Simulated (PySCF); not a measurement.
# Solver options tried on Ra³⁺

The same problem is solved with other solver options, one edit a run.

Program: PySCF 2.14.0. Level of theory: method and basis as typed in the scripts. These are calculated values, not measurements.

## Step 1: The atom

Ra³⁺: 1 atom, charge 3, spin multiplicity 2.

## Step 2: The base run

File input.py:

```python
from pyscf import gto, dft

mol = gto.M(
    atom='Ra 0 0 0',
    basis='jorge-dzp',
    charge=3,
    spin=1,
    verbose=3,
)
mf = dft.UKS(mol, xc='x3lyp')
mf.kernel()
mf.dip_moment()
print('orbital energies (hartree):', [e[max(0, n-3):n+3].round(4) for e, n in zip(mf.mo_energy, mol.nelec)])
```

The run is started by

```console
$ OMP_NUM_THREADS=1 python input.py
```

The log of this run is left out.

In short: E(SCF) = -23085.041817 Eh, ⟨S²⟩ = 0.750.

No relativity is included for the heavy element.

## Step 3: Cycle limit 200

Run 1 changes cycle limit: 50 → 200.

input.py: that of step 2 with these lines changed.

```diff
@@ -10,2 +10,3 @@
 mf = dft.UKS(mol, xc='x3lyp')
+mf.max_cycle = 200
 mf.kernel()
```

The run is started by

```console
$ OMP_NUM_THREADS=1 python input.py
```

The log of the run:

```text
WARN: HOMO -0.880694380566603 >= LUMO -0.880694380566327

converged SCF energy = -23085.0418174957  <S^2> = 0.75044263  2S+1 = 2.0004426

WARN: System has nonzero charge 3; the dipole moment is origin-dependent.
Location of origin: [0. 0. 0.]

Dipole moment(X, Y, Z, Debye):  0.00000, -0.00000, -0.00000
orbital energies (hartree): [array([-1.5091, -1.4554, -1.4554, -0.705 , -0.6981, -0.6981]), array([-1.8944, -1.4397, -1.4397, -1.3686, -0.6817, -0.6802])]
```

It took 3 s on 1 thread of Arm Neoverse V1, shared host.

Result: E(SCF) = -23085.041817 Eh (no change), ⟨S²⟩ = 0.750.

## Step 4: Point-group symmetry on

Run 2 changes point-group symmetry: off → on.

input.py: that of step 2 with these lines changed.

```diff
@@ -7,2 +7,3 @@
     spin=1,
+    symmetry=True,
     verbose=3,
```

The run is started by

```console
$ OMP_NUM_THREADS=1 python input.py
```

The log of the run:

```text
converged SCF energy = -23085.0413956687  <S^2> = 0.75003585  2S+1 = 2.0000358

WARN: System has nonzero charge 3; the dipole moment is origin-dependent.
Location of origin: [0. 0. 0.]

Dipole moment(X, Y, Z, Debye):  0.00000,  0.00000,  0.00000
orbital energies (hartree): [array([-1.509 , -1.4554, -1.4554, -0.6981, -0.6981, -0.6974]), array([-1.8943, -1.4392, -1.4392, -1.3693, -0.6803, -0.6803])]
```

Wall time 3 s (1 thread of Arm Neoverse V1, shared host).

Outcome: E(SCF) = -23085.041396 Eh (+0.0115 eV), ⟨S²⟩ = 0.750.

## Step 5: Convergence threshold 1e-11 hartree

Run 3 changes convergence threshold: default → 1e-11 hartree.

input.py: that of step 2 with these lines changed.

```diff
@@ -10,2 +10,3 @@
 mf = dft.UKS(mol, xc='x3lyp')
+mf.conv_tol = 1e-11
 mf.kernel()
```

The run is started by

```console
$ OMP_NUM_THREADS=1 python input.py
```

The log of the run:

```text
WARN: HOMO -0.880694380566603 >= LUMO -0.880694380566327

converged SCF energy = -23085.0418174957  <S^2> = 0.75044263  2S+1 = 2.0004426

WARN: System has nonzero charge 3; the dipole moment is origin-dependent.
Location of origin: [0. 0. 0.]

Dipole moment(X, Y, Z, Debye): -0.00000,  0.00000,  0.00000
orbital energies (hartree): [array([-1.5091, -1.4554, -1.4554, -0.705 , -0.6981, -0.6981]), array([-1.8944, -1.4397, -1.4397, -1.3686, -0.6817, -0.6802])]
```

Wall time 3.2 s (1 thread of Arm Neoverse V1, shared host).

Result: E(SCF) = -23085.041817 Eh (no change), ⟨S²⟩ = 0.750.

## Step 6: All runs together

```tsv
run	E(SCF) (hartree)	from base (eV)	gap, α spin (eV)
base	-23085.041817	0	20.42
cycle limit 200	-23085.041817	0.0000	20.42
point-group symmetry on	-23085.041396	+0.0115	20.61
convergence threshold 1e-11 hartree	-23085.041817	0.0000	20.42
```

Wall time on 1 thread of Arm Neoverse V1, shared host, start-up included: base 3.1 s; cycle limit 200 3 s; point-group symmetry on 3 s; convergence threshold 1e-11 hartree 3.2 s.

What this shows: With cycle limit 200 or convergence threshold 1e-11 hartree the SCF ends at the base energy. 
